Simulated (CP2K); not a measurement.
# CH2FGeN (SMILES N#[C][GeH2][F]) at PM6

What is the vertical singlet–triplet gap of CH2FGeN at PM6? 

The results are computed with CP2K 2026.2.

5 further runs of the same task are left out: 5 set aside as unsound or not needed.

## Step 1: The molecule

CH2FGeN has 6 atoms, charge 0, and is taken as a singlet. SMILES: `N#[C][GeH2][F]`. Geometry: a GFN2-xTB relaxation, a rough one for these elements and not checked as a minimum.

Bond lengths: N1–C2 1.144 Å, C2–Ge3 1.922 Å, Ge3–F4 1.733 Å, Ge3–H5 1.498 Å, Ge3–H6 1.498 Å. Angles: N1–C2–Ge3 177.2°, C2–Ge3–F4 105.2°, C2–Ge3–H5 111.4°, C2–Ge3–H6 110.9°, F4–Ge3–H5 104.5°, F4–Ge3–H6 104.7°, H5–Ge3–H6 118.8°.

## Step 2: The energy at PM6

File molecule.xyz:

```xyz
6

N      0.320320    -2.222510     1.083720
C      0.189730    -1.201480     0.585280
Ge     0.025400     0.550920    -0.187560
F     -1.354390     0.458800    -1.231280
H      1.170880     0.854420    -1.104020
H     -0.351940     1.559850     0.853860
```

File run.inp:

```
&GLOBAL
   PROJECT_NAME run
   RUN_TYPE ENERGY
   PRINT_LEVEL MEDIUM
&END GLOBAL

&FORCE_EVAL
   METHOD QS
   &DFT
      CHARGE 0
      MULTIPLICITY 1
      &QS
         METHOD PM6
         EPS_DEFAULT 1.0E-10
         &SE
            &COULOMB
               CUTOFF [angstrom] 50
               RC_RANGE [angstrom] 0
            &END COULOMB
            &EXCHANGE
               CUTOFF [angstrom] 50
               RC_RANGE [angstrom] 0
            &END EXCHANGE
         &END SE
      &END QS
      ! cluster boundary conditions
      &POISSON
         PERIODIC NONE
         POISSON_SOLVER ANALYTIC
      &END POISSON
      &SCF
         SCF_GUESS ATOMIC
         EPS_SCF 1.0E-07
         MAX_SCF 40
         &OT ON
            MINIMIZER DIIS
            PRECONDITIONER FULL_ALL
         &END OT
         &OUTER_SCF
            EPS_SCF 1.0E-07
            MAX_SCF 10
         &END OUTER_SCF
      &END SCF
      ! extra output
      &PRINT
         &MOMENTS
            PERIODIC F
            REFERENCE COM
            MAX_MOMENT 1
         &END MOMENTS
         &MO_CUBES
            NLUMO 5
            NHOMO -1
            WRITE_CUBE F
         &END MO_CUBES
         &HIRSHFELD OFF
         &END HIRSHFELD
      &END PRINT
   &END DFT
   &SUBSYS
      ! box in angstrom
      &CELL
         ABC [angstrom] 10.5 11.8 10.3
         PERIODIC NONE
      &END CELL
      &TOPOLOGY
         COORD_FILE_NAME molecule.xyz
         COORD_FILE_FORMAT XYZ
         &CENTER_COORDINATES
         &END CENTER_COORDINATES
      &END TOPOLOGY
   &END SUBSYS
&END FORCE_EVAL
```

On the command line:

```sh
OMP_NUM_THREADS=1 cp2k.psmp -i run.inp -o run.out
```

Standard output:

```text
CP2K| version string:                                       CP2K version 2026.2
[...]
 GLOBAL| Method name                                                        CP2K
[...]
 GLOBAL| Run type                                                         ENERGY
[...]
                             - Atoms:                                          6
[...]
                             - Spherical basis functions:                     18
[...]
 Number of electrons:                                                         22
[...]
     1 OT DIIS     0.15E+00    0.0     0.54904853       -27.4240689156 -2.74E+01
[...]
    11 OT DIIS     0.15E+00    0.0     0.00000008       -32.3470063984 -2.93E-12
  *** SCF run converged in    11 steps ***
  Core-core repulsion energy [eV]:                           1021.24999606032168
  Core Hamiltonian energy [eV]:                             -1447.88726913521987
  Two-electron integral energy [eV]:                         -907.13906928592019
  Electronic energy [eV]:                                   -1901.45680377818007
  Total energy [eV]:                                         -880.20680771785840
  Atomic reference energy [eV]:                               879.00670572340630
  Heat of formation [kcal/mol]:                               -27.67501163890595
[...]
 SE_DIPOLE| Moment [Debye]         -2.18283430      -3.64339227      -0.34121095
 SE_DIPOLE| Derivative [a.u.]       0.00000000       0.00000000       0.00000000
 *** WARNING in qs_scf_post_se.F:140 :: Printing of MO cube files not ***
 *** implemented for Semi-Empirical method.                           ***
 ENERGY| Total FORCE_EVAL ( QS ) energy [hartree]            -32.347006398418870
[...]
```

It took 1.1 s on 1 thread of Intel Xeon 6975P-C (Granite Rapids), shared host; peak memory 0.19 GiB.

## Step 3: The triplet at the same level

molecule.xyz is that of step 2.

File mol.inp:

```
&FORCE_EVAL
    METHOD QUICKSTEP
    &DFT
        MULTIPLICITY 3
        UKS T
        ! Quickstep
        &QS
            METHOD PM6
            EPS_DEFAULT 1.0E-10
            &SE
                &COULOMB
                    CUTOFF [angstrom] 50
                    RC_RANGE [angstrom] 0
                &END COULOMB
                &EXCHANGE
                    CUTOFF [angstrom] 50
                    RC_RANGE [angstrom] 0
                &END EXCHANGE
            &END SE
        &END QS
        &POISSON
            PERIODIC NONE
            POISSON_SOLVER ANALYTIC
        &END POISSON
        ! SCF settings
        &SCF
            SCF_GUESS ATOMIC
            EPS_SCF 1.0E-07
            MAX_SCF 30
            &OT
                MINIMIZER DIIS
                PRECONDITIONER FULL_ALL
            &END OT
            &OUTER_SCF
                EPS_SCF 1.0E-07
                MAX_SCF 10
            &END OUTER_SCF
        &END SCF
        ! extra output
        &PRINT
            &MOMENTS
                PERIODIC F
                REFERENCE COM
                MAX_MOMENT 1
            &END MOMENTS
            &MO_CUBES
                NLUMO 1
                NHOMO -1
                WRITE_CUBE F
            &END MO_CUBES
            &HIRSHFELD OFF
            &END HIRSHFELD
        &END PRINT
    &END DFT
    &SUBSYS
        &CELL
            ABC 10.5 11.8 10.3
            PERIODIC NONE
        &END CELL
        &TOPOLOGY
            COORD_FILE_NAME molecule.xyz
            COORD_FILE_FORMAT XYZ
            &CENTER_COORDINATES
            &END CENTER_COORDINATES
        &END TOPOLOGY
    &END SUBSYS
&END FORCE_EVAL
&GLOBAL
    PROJECT_NAME mol
    RUN_TYPE ENERGY
    PRINT_LEVEL MEDIUM
&END GLOBAL
```

On the command line:

```sh
OMP_NUM_THREADS=1 cp2k.psmp mol.inp > mol.out
```

Standard output:

```text
CP2K| version string:                                       CP2K version 2026.2
[...]
 GLOBAL| Method name                                                        CP2K
[...]
 GLOBAL| Run type                                                         ENERGY
[...]
                             - Atoms:                                          6
[...]
                             - Spherical basis functions:                     18
[...]
 Number of electrons:                                                         12
[...]
     1 OT DIIS     0.15E+00    0.0     0.22928941       -27.9413969354 -2.79E+01
[...]
    26 OT DIIS     0.15E+00    0.0     0.00000008       -32.1680565688 -5.78E-11
  *** SCF run converged in    26 steps ***
  Core-core repulsion energy [eV]:                           1021.24999606032168
  Core Hamiltonian energy [eV]:                             -1443.32743175723476
  Two-electron integral energy [eV]:                         -906.51979903396023
  Electronic energy [eV]:                                   -1896.58733127421488
  Total energy [eV]:                                         -875.33733521389320
  Atomic reference energy [eV]:                               879.00670572340630
  Heat of formation [kcal/mol]:                                84.61770085183230
[...]
 SE_DIPOLE| Moment [Debye]         -2.49283801      -2.01916519      -1.20308475
 SE_DIPOLE| Derivative [a.u.]       0.00000000       0.00000000       0.00000000
 *** WARNING in qs_scf_post_se.F:140 :: Printing of MO cube files not ***
 *** implemented for Semi-Empirical method.                           ***
 ENERGY| Total FORCE_EVAL ( QS ) energy [hartree]            -32.168056568831574
[...]
```

It took 1.6 s on 1 thread of Intel Xeon 6975P-C (Granite Rapids), shared host; peak memory 0.19 GiB.

## Step 4: Outcome

At PM6:

| quantity | value |
| --- | --- |
| singlet: total energy | -32.34701 Eh |
| singlet: dipole moment | 4.26 D |
| singlet: heat of formation | -27.7 kcal/mol |
| triplet: total energy | -32.16806 Eh |
| triplet: dipole moment | 3.43 D |
| triplet: heat of formation | 84.6 kcal/mol |
| vertical energy of the triplet above the singlet | 4.869 eV |

What this shows: At this shape the triplet lies 4.87 eV (470 kJ/mol) above the singlet.
